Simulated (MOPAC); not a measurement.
# CH10Si3 (SMILES C[SiH]([SiH3])[SiH3]) at MNDO

Aim: the vertical ionisation energy of CH10Si3 at MNDO, from 2 runs. 

The results are computed with MOPAC 23.2.5.

6 further runs of the same task are left out: 6 set aside as unsound or not needed.

## 1. Starting point

CH10Si3: 14 atoms, total charge 0, spin state singlet. As SMILES, `C[SiH]([SiH3])[SiH3]`. The shape was relaxed beforehand at MNDO.

Bond lengths: C1–Si2 1.812 Å, Si2–Si3 2.139 Å, Si2–Si4 2.139 Å, C1–H5 1.105 Å, C1–H6 1.105 Å, C1–H7 1.105 Å, Si2–H8 1.395 Å, Si3–H9 1.374 Å, Si3–H10 1.372 Å, Si3–H11 1.374 Å, Si4–H12 1.374 Å, Si4–H13 1.374 Å, Si4–H14 1.372 Å. Some angles: C1–Si2–Si3 110.9°, C1–Si2–Si4 110.8°, Si3–Si2–Si4 116.8°, C1–Si2–H8 106.5°, Si3–Si2–H8 105.5°, Si4–Si2–H8 105.5°, Si2–C1–H5 110.5°, Si2–C1–H6 110.6°, Si2–C1–H7 111.7°, Si2–Si3–H9 109.2°.

## 2. Vibrational wavenumbers at MNDO

mol.mop

```
MNDO FORCE THERMO(298,398,100) THREADS=1 AUX(PRECISION=6)
CH10Si3 charge 0
C[SiH]([SiH3])[SiH3]
C     -0.561347 +1     1.254414 +1    -1.175294 +1
Si    -0.344103 +1     0.177304 +1     0.265928 +1
Si     1.551230 +1     0.522467 +1     1.195616 +1
Si    -0.826501 +1    -1.849370 +1    -0.219287 +1
H     -1.585232 +1     1.158612 +1    -1.579789 +1
H     -0.405659 +1     2.312290 +1    -0.896274 +1
H      0.150555 +1     1.004757 +1    -1.982491 +1
H     -1.297298 +1     0.573274 +1     1.203878 +1
H      1.657960 +1    -0.269390 +1     2.313828 +1
H      1.683367 +1     1.837233 +1     1.566642 +1
H      2.569242 +1     0.195846 +1     0.332204 +1
H     -0.692500 +1    -2.628494 +1     0.904938 +1
H      0.031015 +1    -2.324182 +1    -1.182459 +1
H     -2.115704 +1    -1.949321 +1    -0.679305 +1
```

Command:

```sh
mopac mol.mop
```

mol.out:

```text
MOPAC v23.2.5
MNDO CALCULATION RESULTS
[...]
           Empirical Formula: C H10 Si3  =    14 atoms
      MOLECULAR POINT GROUP   :   Cs
[...]
 DIPOLE           X         Y         Z       TOTAL
 POINT-CHG.     1.367     0.626    -1.382     2.042
 HYBRID        -0.946    -0.439     0.973     1.426
 SUM            0.421     0.186    -0.410     0.616
          GRADIENT NORM =   0.06217
[...]
         ENERGY IS NOT MEANINGFULL. ZERO POINT ENERGY PRINTED
[...]
 FREQUENCY           -17.91         Si 3 -- H 10         +16.8% (-99.9%)      0.0%
[...]
 FREQUENCY            58.90         Si 4 -- H 14         +14.0% (506.1%)      0.8%
[...]
 FREQUENCY          2381.43         Si 3 -- H 10         +20.4% ( 44.2%)     98.7%
[...]
 FREQUENCY          3280.28         C  1 -- H  6         +49.1% ( 72.1%)     97.5%
[...]
 FREQUENCY          3281.94         C  1 -- H  7         +64.8% ( 82.8%)     99.1%
[...]
 FREQUENCY          3352.91         C  1 -- H  7         +33.6% ( 56.1%)     96.9%
[...]
   TEMP. (K)   PARTITION FUNCTION   H.O.F.    ENTHALPY  HEAT CAPACITY ENTROPY
                                   KCAL/MOL   CAL/MOLE    CAL/K/MOL  CAL/K/MOL
 298.00  VIB.     0.1034D+04                  3838.9708    24.8695    26.6761
         ROT.     0.2307D+06                   888.2803     2.9808    27.5207
         INT.     0.2386D+09                  4727.2511    27.8503    54.1968
         TRA.     0.1060D+28                  1480.4672     4.9680    39.8992
         TOT.                       11.400    6207.7183    32.8183    94.0960
 298.00  VIB.     0.1034D+04                  3838.9708    24.8695    26.6761
         ROT.     0.2307D+06                   888.2803     2.9808    27.5207
[...]
           FORCE CONSTANT IN CARTESIAN COORDINATES (Millidynes/A)
    ATOM   CHEMICAL       X               Y               Z
   NUMBER   SYMBOL  FORCE CONSTANT  FORCE CONSTANT  FORCE CONSTANT
      1       C        6.592880        8.515111        8.546092
      2      Si        4.953604        3.518740        4.141862
      3      Si        4.849595        4.017125        5.031655
      4      Si        4.849970        4.619651        4.428754
      5       H        1.294521        5.382617        0.778729
      6       H        1.293114        2.290033        3.872721
      7       H        1.351934        1.487757        4.581447
      8       H        0.551735        0.678144        2.445640
      9       H        3.171522        0.315745        0.331184
     10       H        0.669689        1.052695        2.114558
[...]
 * JOB ENDED NORMALLY *
[...]
```

It took 0.12 s on 1 thread of Intel Xeon 6975P-C (Granite Rapids), shared host.

## 3. The doublet cation: a single-point energy at MNDO

run.mop

```
MNDO DOUBLET CHARGE=1 DISP 1SCF AUX(PRECISION=9) THREADS=1


C     -0.561347 +1     1.254414 +1    -1.175294 +1
Si    -0.344103 +1     0.177304 +1     0.265928 +1
Si     1.551230 +1     0.522467 +1     1.195616 +1
Si    -0.826501 +1    -1.849370 +1    -0.219287 +1
H     -1.585232 +1     1.158612 +1    -1.579789 +1
H     -0.405659 +1     2.312290 +1    -0.896274 +1
H      0.150555 +1     1.004757 +1    -1.982491 +1
H     -1.297298 +1     0.573274 +1     1.203878 +1
H      1.657960 +1    -0.269390 +1     2.313828 +1
H      1.683367 +1     1.837233 +1     1.566642 +1
H      2.569242 +1     0.195846 +1     0.332204 +1
H     -0.692500 +1    -2.628494 +1     0.904938 +1
H      0.031015 +1    -2.324182 +1    -1.182459 +1
H     -2.115704 +1    -1.949321 +1    -0.679305 +1
```

Command:

```sh
mopac run.mop
```

run.out:

```text
MOPAC v23.2.5
MNDO CALCULATION RESULTS
[...]
           Empirical Formula: C H10 Si3  =    14 atoms
      MOLECULAR POINT GROUP   :   Cs
[...]
     SCF FIELD WAS ACHIEVED
[...]
                              SUM =        222.57082 KCAL/MOL = FINAL HEAT OF FORMATION
          TOTAL ENERGY            =       -522.53481 EV
          ELECTRONIC ENERGY       =      -2012.64670 EV
          CORE-CORE REPULSION     =       1490.11189 EV
          COSMO AREA              =        162.94 SQUARE ANGSTROMS
          COSMO VOLUME            =        167.22 CUBIC ANGSTROMS
          IONIZATION POTENTIAL    =         15.367363 EV
          ALPHA SOMO LUMO (EV)    =        -15.367 -5.645
          BETA  SOMO LUMO (EV)    =        -15.467 -8.853
          NO. OF ALPHA ELECTRONS  =         13
          NO. OF BETA  ELECTRONS  =         12
          MOLECULAR WEIGHT        =        106.3465         POINT GROUP:  Cs
[...]
                             CARTESIAN COORDINATES
   1    C       -0.561347000     1.254414000    -1.175294000
   2   Si       -0.344103000     0.177304000     0.265928000
   3   Si        1.551230000     0.522467000     1.195616000
   4   Si       -0.826501000    -1.849370000    -0.219287000
   5    H       -1.585232000     1.158612000    -1.579789000
   6    H       -0.405659000     2.312290000    -0.896274000
   7    H        0.150555000     1.004757000    -1.982491000
   8    H       -1.297298000     0.573274000     1.203878000
   9    H        1.657960000    -0.269390000     2.313828000
  10    H        1.683367000     1.837233000     1.566642000
  11    H        2.569242000     0.195846000     0.332204000
  12    H       -0.692500000    -2.628494000     0.904938000
  13    H        0.031015000    -2.324182000    -1.182459000
[...]
              NET ATOMIC CHARGES AND DIPOLE CONTRIBUTIONS
  ATOM NO.   TYPE          CHARGE      No. of ELECS.   s-Pop       p-Pop
    1          C          -0.166251        4.1663     1.24818     2.91808
    2         Si          -0.079126        4.0791     1.21514     2.86399
    3         Si           1.565060        2.4349     1.05097     1.38397
    4         Si           1.564971        2.4350     1.05095     1.38407
    5          H           0.047513        0.9525     0.95249
    6          H           0.047470        0.9525     0.95253
    7          H           0.031058        0.9689     0.96894
    8          H          -0.108794        1.1088     1.10879
    9          H          -0.322321        1.3223     1.32232
   10          H          -0.307007        1.3070     1.30701
   11          H          -0.321620        1.3216     1.32162
   12          H          -0.322467        1.3225     1.32247
[...]
 DIPOLE           X         Y         Z       TOTAL
 POINT-CHG.     1.222    -1.679     0.769     2.215
 HYBRID        -1.205     1.391    -0.306     1.866
 SUM            0.017    -0.288     0.463     0.545
[...]
                    (S**2)  =    0.754755
[...]
 * JOB ENDED NORMALLY *
[...]
```

Run time: 0.04 s. Hardware: 1 thread of Intel Xeon 6975P-C (Granite Rapids), shared host.

## 4. Summary of results

At MNDO:

```
                                          quantity                 value
                    run 2, MNDO: heat of formation         11.4 kcal/mol
           run 2, MNDO: lowest harmonic wavenumber  18i cm⁻¹ (imaginary)
          run 2, MNDO: highest harmonic wavenumber             3353 cm⁻¹
                      doublet cation: total energy          -19.20280 Eh
        doublet cation: HOMO energy (over α and β)             -15.37 eV
        doublet cation: LUMO energy (over α and β)              -8.85 eV
                 doublet cation: heat of formation        222.6 kcal/mol
                              doublet cation: ⟨S²⟩                 0.755
vertical ionisation energy (to the doublet cation)              9.157 eV
```

In words: Removing an electron at fixed nuclei costs 9.16 eV (211 kcal/mol). 1 mode is imaginary (lowest 18i cm⁻¹); so small a value may be numerical noise or a very soft motion.
